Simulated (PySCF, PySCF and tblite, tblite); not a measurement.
# C6H14OSSe: conformers and averaged spectra, part 2 of 4

PySCF and tblite. Atoms count from 0.

### 3 GFN2-xTB relaxation, conformer 3

What the job is given:

```
{"job": {"xc": "GFN2-xTB", "basis": "xTB", "kind": "relax"}, "charge": 0, "multiplicity": 1}
C     -3.454300     1.651900     0.253300
C     -3.129800     0.192300     0.029700
O     -2.154600     0.076600    -0.986200
C     -1.726100    -1.250900    -1.120600
S     -0.376300    -1.614300     0.077200
C      0.804900    -0.433700    -0.665600
C      2.130900    -0.488800     0.089000
Se     3.405300     0.774400    -0.681000
C      4.788700     0.280700     0.595900
H     -2.554500     2.213600     0.554600
H     -3.874300     2.090100    -0.683400
H     -4.225900     1.748700     1.060300
H     -4.063300    -0.347400    -0.234700
H     -2.734500    -0.224000     0.997300
H     -2.551000    -1.988600    -0.969100
H     -1.347900    -1.410100    -2.131200
H      0.398100     0.599500    -0.596900
H      0.982000    -0.700300    -1.728700
H      1.963300    -0.225900     1.165300
H      2.557800    -1.516000     0.036900
H      4.431000     0.502700     1.630600
H      5.694900     0.883400     0.390900
H      5.031100    -0.787000     0.510200
```

Standard output:

```text
step      E/eV     max force
  0    -828.46864    1.098
  1    -828.59167    0.596
  2    -828.62966    0.335
  3    -828.63619    0.254
  4    -828.64509    0.177
  5    -828.64919    0.196
  6    -828.65419    0.158
  7    -828.65664    0.118
  8    -828.65863    0.108
  9    -828.66047    0.107
 10    -828.66246    0.128
 11    -828.66413    0.115
 12    -828.66549    0.115
 13    -828.66680    0.112
 14    -828.66832    0.093
 15    -828.67002    0.109
 16    -828.67166    0.092
 17    -828.67296    0.075
 18    -828.67388    0.062
 19    -828.67451    0.074
 20    -828.67503    0.072
 21    -828.67549    0.048
 22    -828.67589    0.046
 23    -828.67620    0.038
 24    -828.67620    0.038
 25    -828.67634    0.035
 26    -828.67673    0.037
 27    -828.67684    0.042
 28    -828.67714    0.037
 29    -828.67732    0.036
 30    -828.67752    0.033
 31    -828.67769    0.036
 32    -828.67787    0.033
 33    -828.67804    0.029
 34    -828.67819    0.032
 35    -828.67834    0.035
 36    -828.67851    0.043
 37    -828.67870    0.036
 38    -828.67890    0.029
 39    -828.67910    0.034
 40    -828.67933    0.039
 41    -828.67965    0.055
 42    -828.68005    0.058
 43    -828.68045    0.055
 44    -828.68080    0.047
 45    -828.68115    0.040
 46    -828.68159    0.046
 47    -828.68213    0.064
 48    -828.68265    0.054
 49    -828.68302    0.045
 50    -828.68325    0.036
 51    -828.68343    0.028
 52    -828.68361    0.035
 53    -828.68378    0.035
 54    -828.68397    0.033
 55    -828.68422    0.037
 56    -828.68456    0.050
 57    -828.68503    0.059
 58    -828.68556    0.058
 59    -828.68606    0.045
 60    -828.68643    0.039
 61    -828.68669    0.046
 62    -828.68682    0.041
 63    -828.68701    0.032
 64    -828.68714    0.019
 65    -828.68724    0.024
 66    -828.68731    0.027
 67    -828.68739    0.022
 68    -828.68746    0.020
 69    -828.68754    0.025
 70    -828.68764    0.033
 71    -828.68776    0.036
 72    -828.68789    0.033
 73    -828.68803    0.031
 74    -828.68815    0.029
 75    -828.68826    0.028
 76    -828.68838    0.028
 77    -828.68850    0.032
 78    -828.68861    0.034
 79    -828.68869    0.028
 80    -828.68874    0.017
 81    -828.68879    0.015
 82    -828.68883    0.017
 83    -828.68888    0.020
 84    -828.68892    0.017
 85    -828.68897    0.021
 86    -828.68902    0.019
 87    -828.68910    0.024
 88    -828.68919    0.027
 89    -828.68927    0.020
 90    -828.68933    0.018
 91    -828.68938    0.017
 92    -828.68944    0.020
 93    -828.68952    0.023
 94    -828.68960    0.019
 95    -828.68966    0.017
 96    -828.68970    0.015
 97    -828.68973    0.012
 98    -828.68977    0.012
 99    -828.68979    0.010
100    -828.68981    0.010
101    -828.68984    0.013
102    -828.68986    0.013
103    -828.68990    0.012
104    -828.68993    0.012
105    -828.68996    0.012
106    -828.68997    0.011
107    -828.68999    0.009
108    -828.69001    0.010
109    -828.69004    0.011
110    -828.69005    0.009
111    -828.69006    0.009
112    -828.69007    0.009
113    -828.69009    0.014
114    -828.69011    0.017
115    -828.69014    0.013
116    -828.69017    0.012
117    -828.69020    0.011
118    -828.69023    0.017
119    -828.69027    0.018
120    -828.69031    0.015
121    -828.69034    0.012
122    -828.69036    0.013
123    -828.69039    0.019
124    -828.69043    0.020
125    -828.69047    0.012
126    -828.69050    0.011
127    -828.69053    0.013
128    -828.69056    0.017
129    -828.69060    0.015
130    -828.69063    0.010
131    -828.69065    0.010
132    -828.69067    0.011
133    -828.69069    0.012
134    -828.69071    0.011
135    -828.69073    0.011
136    -828.69075    0.010
137    -828.69077    0.012
138    -828.69079    0.012
139    -828.69082    0.013
140    -828.69086    0.012
141    -828.69089    0.013
142    -828.69092    0.012
143    -828.69095    0.011
144    -828.69098    0.012
145    -828.69103    0.015
146    -828.69107    0.014
147    -828.69110    0.009
148    -828.69112    0.009
149    -828.69113    0.008
150    -828.69115    0.012
151    -828.69116    0.011
152    -828.69118    0.009
153    -828.69120    0.010
154    -828.69124    0.013
155    -828.69129    0.021
156    -828.69134    0.024
157    -828.69141    0.020
158    -828.69148    0.017
159    -828.69157    0.019
160    -828.69166    0.022
161    -828.69172    0.023
162    -828.69177    0.016
163    -828.69182    0.018
164    -828.69188    0.022
165    -828.69195    0.018
166    -828.69201    0.019
167    -828.69206    0.016
168    -828.69210    0.019
169    -828.69214    0.012
170    -828.69216    0.011
171    -828.69218    0.012
172    -828.69220    0.016
173    -828.69223    0.018
174    -828.69227    0.015
175    -828.69230    0.011
176    -828.69233    0.012
177    -828.69236    0.014
178    -828.69238    0.014
179    -828.69241    0.009
180    -828.69243    0.009
181    -828.69244    0.009
182    -828.69247    0.013
183    -828.69250    0.013
184    -828.69254    0.013
185    -828.69258    0.013
186    -828.69262    0.017
187    -828.69269    0.025
188    -828.69278    0.028
189    -828.69288    0.025
190    -828.69297    0.024
191    -828.69306    0.021
192    -828.69314    0.028
193    -828.69322    0.031
194    -828.69332    0.025
195    -828.69351    0.023
196    -828.69360    0.021
197    -828.69380    0.026
198    -828.69392    0.023
199    -828.69399    0.022
200    -828.69407    0.018
201    -828.69412    0.014
202    -828.69419    0.012
203    -828.69422    0.011
204    -828.69426    0.011
205    -828.69429    0.009
206    -828.69431    0.009
207    -828.69433    0.009
208    -828.69434    0.009
209    -828.69437    0.012
210    -828.69439    0.011
211    -828.69441    0.008
212    -828.69443    0.008
213    -828.69444    0.009
214    -828.69445    0.009
215    -828.69447    0.009
216    -828.69448    0.009
217    -828.69449    0.006
218    -828.69450    0.008
219    -828.69452    0.008
220    -828.69454    0.012
221    -828.69455    0.013
222    -828.69457    0.009
223    -828.69459    0.008
224    -828.69461    0.009
225    -828.69463    0.013
226    -828.69465    0.013
227    -828.69467    0.010
228    -828.69469    0.010
229    -828.69471    0.010
230    -828.69472    0.010
231    -828.69474    0.010
232    -828.69476    0.009
233    -828.69478    0.008
234    -828.69479    0.008
235    -828.69480    0.008
236    -828.69482    0.009
237    -828.69484    0.010
238    -828.69487    0.012
239    -828.69489    0.014
240    -828.69492    0.012
241    -828.69494    0.009
242    -828.69496    0.009
243    -828.69497    0.007
244    -828.69499    0.008
245    -828.69500    0.006
246    -828.69502    0.010
247    -828.69503    0.012
248    -828.69505    0.008
249    -828.69506    0.007
250    -828.69507    0.006
251    -828.69508    0.008
252    -828.69510    0.011
253    -828.69511    0.012
254    -828.69513    0.010
255    -828.69515    0.009
256    -828.69516    0.011
257    -828.69518    0.010
258    -828.69519    0.010
259    -828.69520    0.006
260    -828.69521    0.006
261    -828.69522    0.006
262    -828.69523    0.005
263    -828.69523    0.005
264    -828.69524    0.005
265    -828.69525    0.006
266    -828.69525    0.006
267    -828.69526    0.007
268    -828.69527    0.008
269    -828.69528    0.007
270    -828.69529    0.009
271    -828.69531    0.010
272    -828.69532    0.009
273    -828.69534    0.009
274    -828.69535    0.006
275    -828.69536    0.009
276    -828.69537    0.010
277    -828.69538    0.009
278    -828.69539    0.007
279    -828.69540    0.006
280    -828.69541    0.007
281    -828.69542    0.009
282    -828.69543    0.006
283    -828.69544    0.005
284    -828.69544    0.005
285    -828.69545    0.007
286    -828.69546    0.006
287    -828.69546    0.005
288    -828.69547    0.005
289    -828.69547    0.008
290    -828.69548    0.008
291    -828.69548    0.004
```

Relaxing gained 0.227 eV and moved the atoms by 0.57 Å on average (rms).

**GFN2-xTB relaxation, conformer 4**

What the job is given:

```
{"job": {"xc": "GFN2-xTB", "basis": "xTB", "kind": "relax"}, "charge": 0, "multiplicity": 1}
C     -3.460200     0.578300    -1.141600
C     -2.939700    -0.149700     0.068700
O     -1.998700    -1.137100    -0.338000
C     -1.385600    -1.722700     0.770200
S      0.037600    -0.731200     1.348900
C      1.023000    -0.967100    -0.180200
C      2.349000    -0.205600    -0.087200
Se     2.058200     1.727200    -0.151500
C      3.960400     2.094300     0.010700
H     -2.638500     1.078000    -1.674200
H     -3.973000    -0.135800    -1.828700
H     -4.207200     1.348000    -0.821700
H     -3.797500    -0.631500     0.612900
H     -2.454300     0.592800     0.750100
H     -2.090700    -1.882000     1.630800
H     -1.021900    -2.734600     0.496400
H      0.463000    -0.609300    -1.062000
H      1.242600    -2.054500    -0.302000
H      2.872000    -0.472000     0.865000
H      2.998600    -0.497200    -0.933500
H      4.110100     3.201900     0.000200
H      4.503600     1.642700    -0.837800
H      4.344600     1.694300     0.979100
```

Standard output:

```text
step      E/eV     max force
  0    -828.41621    1.162
  1    -828.54538    0.604
  2    -828.58486    0.289
  3    -828.59130    0.240
  4    -828.60054    0.169
  5    -828.60470    0.170
  6    -828.61014    0.141
  7    -828.61260    0.118
  8    -828.61432    0.099
  9    -828.61569    0.095
 10    -828.61718    0.111
 11    -828.61849    0.099
 12    -828.61965    0.110
 13    -828.62079    0.107
 14    -828.62214    0.092
 15    -828.62370    0.115
 16    -828.62525    0.097
 17    -828.62648    0.076
 18    -828.62728    0.063
 19    -828.62778    0.049
 20    -828.62817    0.042
 21    -828.62850    0.040
 22    -828.62876    0.036
 23    -828.62876    0.036
 24    -828.62886    0.031
 25    -828.62909    0.026
 26    -828.62918    0.030
 27    -828.62943    0.033
 28    -828.62964    0.036
 29    -828.62993    0.044
 30    -828.63023    0.040
 31    -828.63056    0.036
 32    -828.63083    0.038
 33    -828.63109    0.036
 34    -828.63139    0.045
 35    -828.63178    0.047
 36    -828.63226    0.058
 37    -828.63280    0.064
 38    -828.63338    0.064
 39    -828.63406    0.067
 40    -828.63491    0.073
 41    -828.63588    0.070
 42    -828.63682    0.065
 43    -828.63766    0.058
 44    -828.63839    0.069
 45    -828.63914    0.072
 46    -828.64004    0.068
 47    -828.64102    0.065
 48    -828.64190    0.054
 49    -828.64257    0.056
 50    -828.64323    0.065
 51    -828.64409    0.065
 52    -828.64475    0.099
 53    -828.64596    0.090
 54    -828.64716    0.082
 55    -828.64894    0.075
 56    -828.65032    0.072
 57    -828.65249    0.083
 58    -828.65379    0.068
 59    -828.65430    0.099
 60    -828.65518    0.063
 61    -828.65564    0.051
 62    -828.65628    0.048
 63    -828.65678    0.051
 64    -828.65744    0.058
 65    -828.65806    0.058
 66    -828.65887    0.072
 67    -828.65968    0.076
 68    -828.66074    0.076
 69    -828.66184    0.062
 70    -828.66278    0.072
 71    -828.66354    0.110
 72    -828.66482    0.083
 73    -828.66681    0.070
 74    -828.66793    0.068
 75    -828.66886    0.074
 76    -828.66944    0.060
 77    -828.67019    0.058
 78    -828.67086    0.072
 79    -828.67157    0.080
 80    -828.67234    0.092
 81    -828.67317    0.074
 82    -828.67428    0.057
 83    -828.67508    0.061
 84    -828.67585    0.069
 85    -828.67690    0.085
 86    -828.67808    0.089
 87    -828.67944    0.090
 88    -828.68021    0.131
 89    -828.68201    0.071
 90    -828.68325    0.058
 91    -828.68479    0.071
 92    -828.68552    0.059
 93    -828.68642    0.048
 94    -828.68704    0.049
 95    -828.68765    0.073
 96    -828.68819    0.065
 97    -828.68872    0.051
 98    -828.68922    0.057
 99    -828.68977    0.067
100    -828.69048    0.093
101    -828.69132    0.090
102    -828.69212    0.065
103    -828.69270    0.045
104    -828.69313    0.051
105    -828.69350    0.053
106    -828.69396    0.044
107    -828.69445    0.043
108    -828.69497    0.055
109    -828.69549    0.057
110    -828.69607    0.055
111    -828.69671    0.057
112    -828.69737    0.065
113    -828.69798    0.062
114    -828.69847    0.044
115    -828.69889    0.041
116    -828.69933    0.038
117    -828.69981    0.047
118    -828.70026    0.048
119    -828.70056    0.033
120    -828.70072    0.031
121    -828.70086    0.026
122    -828.70106    0.043
123    -828.70140    0.059
124    -828.70189    0.064
125    -828.70246    0.048
126    -828.70304    0.048
127    -828.70359    0.045
128    -828.70414    0.057
129    -828.70461    0.053
130    -828.70493    0.053
131    -828.70516    0.046
132    -828.70537    0.037
133    -828.70561    0.039
134    -828.70582    0.025
135    -828.70597    0.043
136    -828.70612    0.028
137    -828.70630    0.027
138    -828.70650    0.032
139    -828.70682    0.040
140    -828.70729    0.054
141    -828.70788    0.066
142    -828.70850    0.072
143    -828.70917    0.071
144    -828.70992    0.062
145    -828.71075    0.051
146    -828.71137    0.063
147    -828.71163    0.042
148    -828.71198    0.037
149    -828.71219    0.049
150    -828.71251    0.049
151    -828.71285    0.045
152    -828.71322    0.038
153    -828.71353    0.032
154    -828.71378    0.037
155    -828.71405    0.047
156    -828.71437    0.048
157    -828.71452    0.077
158    -828.71506    0.047
159    -828.71545    0.035
160    -828.71601    0.044
161    -828.71647    0.064
162    -828.71709    0.092
163    -828.71804    0.095
164    -828.71858    0.065
165    -828.71833    0.096
166    -828.71927    0.040
167    -828.71955    0.036
168    -828.72025    0.044
169    -828.72065    0.043
170    -828.72118    0.039
171    -828.72150    0.045
172    -828.72179    0.050
173    -828.72216    0.048
174    -828.72263    0.044
175    -828.72286    0.032
176    -828.72312    0.030
177    -828.72335    0.033
178    -828.72361    0.043
179    -828.72388    0.045
180    -828.72412    0.031
181    -828.72433    0.024
182    -828.72451    0.036
183    -828.72471    0.055
184    -828.72494    0.047
185    -828.72527    0.030
186    -828.72553    0.031
187    -828.72578    0.035
188    -828.72607    0.038
189    -828.72646    0.040
190    -828.72691    0.044
191    -828.72729    0.043
192    -828.72755    0.037
193    -828.72777    0.027
194    -828.72797    0.027
195    -828.72813    0.027
196    -828.72822    0.018
197    -828.72828    0.023
198    -828.72833    0.021
199    -828.72841    0.030
200    -828.72847    0.029
201    -828.72853    0.019
202    -828.72859    0.017
203    -828.72866    0.018
204    -828.72875    0.030
205    -828.72885    0.034
206    -828.72898    0.030
207    -828.72914    0.024
208    -828.72931    0.023
209    -828.72944    0.024
210    -828.72954    0.022
211    -828.72961    0.019
212    -828.72968    0.014
213    -828.72974    0.012
214    -828.72977    0.011
215    -828.72980    0.012
216    -828.72983    0.012
217    -828.72987    0.012
218    -828.72991    0.012
219    -828.72994    0.012
220    -828.72996    0.012
221    -828.72999    0.013
222    -828.73003    0.014
223    -828.73008    0.016
224    -828.73015    0.018
225    -828.73024    0.022
226    -828.73036    0.021
227    -828.73048    0.022
228    -828.73059    0.023
229    -828.73070    0.027
230    -828.73079    0.027
231    -828.73087    0.023
232    -828.73093    0.017
233    -828.73097    0.015
234    -828.73101    0.013
235    -828.73106    0.020
236    -828.73111    0.025
237    -828.73117    0.021
238    -828.73121    0.017
239    -828.73124    0.014
240    -828.73127    0.014
241    -828.73129    0.015
242    -828.73132    0.012
243    -828.73134    0.009
244    -828.73136    0.011
245    -828.73138    0.012
246    -828.73141    0.011
247    -828.73143    0.012
248    -828.73146    0.013
249    -828.73148    0.012
250    -828.73151    0.013
251    -828.73155    0.015
252    -828.73160    0.016
253    -828.73166    0.021
254    -828.73173    0.020
255    -828.73181    0.023
256    -828.73189    0.024
257    -828.73197    0.021
258    -828.73204    0.024
259    -828.73211    0.020
260    -828.73216    0.024
261    -828.73220    0.020
262    -828.73223    0.013
263    -828.73226    0.014
264    -828.73230    0.016
265    -828.73233    0.017
266    -828.73235    0.011
267    -828.73237    0.008
268    -828.73239    0.009
269    -828.73241    0.013
270    -828.73242    0.010
271    -828.73244    0.007
272    -828.73245    0.006
273    -828.73246    0.007
274    -828.73246    0.007
275    -828.73247    0.005
276    -828.73247    0.005
277    -828.73248    0.005
278    -828.73248    0.004
```

Hardware: 1 thread of Arm Neoverse V2, shared host.

The energy fell by 0.316 eV, and the atoms moved 0.90 Å (root mean square).

[end of part 2 of 4]
